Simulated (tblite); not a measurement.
# C7H13NP: the cost of one run

Programs: tblite 0.8.0 and PySCF 2.14.0, with density-fitted response routines of our own. Each step states its level of theory. These are calculated values for one molecule, in the gas phase or a continuum, unless marked as measured. Atoms are numbered from 0 throughout.

**1. The molecule as given**

22 atoms, charge 1, multiplicity 1; geometry from: force field or distance geometry start.

Bonds of the start (Å): C0–C1 1.34, C1–C2 1.50, C2–P3 1.79, P3–C4 1.80, P3–C5 1.82, C5–C6 1.53, C6–C7 1.46, C7–N8 1.16, C0–H9 1.09, C0–H10 1.09, C1–H11 1.08, C2–H12 1.10, C2–H13 1.10, P3–H14 1.40, C4–H15 1.10, C4–H16 1.10, C4–H17 1.09, C5–H18 1.10, C5–H19 1.08, C6–H20 1.10, C6–H21 1.10.

**2. Optimising the geometry with GFN2-xTB**

Job settings and geometry (Å):

```
{"job": {"kind": "relax", "xc": "GFN2-xTB", "basis": "xTB"}, "charge": 1, "multiplicity": 1}
C     -2.863300    -1.073100    -1.336400
C     -2.063900    -0.013900    -1.503200
C     -1.538400     0.817200    -0.364800
P      0.251000     0.780700    -0.414500
C      0.703200     1.881600     0.937700
C      0.660600    -0.868300     0.229700
C      2.162200    -1.138200     0.308300
C      2.783000    -1.156400    -1.017000
N      3.273400    -1.179800    -2.071000
H     -3.220500    -1.387300    -0.351500
H     -3.216800    -1.641700    -2.196200
H     -1.750600     0.258100    -2.496400
H     -1.920600     0.478900     0.614300
H     -1.879200     1.852400    -0.511800
H      0.818400     1.101500    -1.654200
H      0.250000     1.567000     1.886400
H      0.363300     2.900400     0.708300
H      1.788800     1.903400     1.053100
H      0.224000    -0.968800     1.235800
H      0.194800    -1.615200    -0.404400
H      2.645900    -0.373600     0.933700
H      2.324200    -2.105500     0.802400
```

Run with:

```sh
$ OMP_NUM_THREADS=1 python probes_run.py task.json out
```

The driver reads the jobs from task.json and runs them one after another.

Q: Estimate the wall time and peak memory of this first job on 1 thread of Arm Neoverse N1, shared host.

About 2.1 s, with a peak of 0.18 GiB.
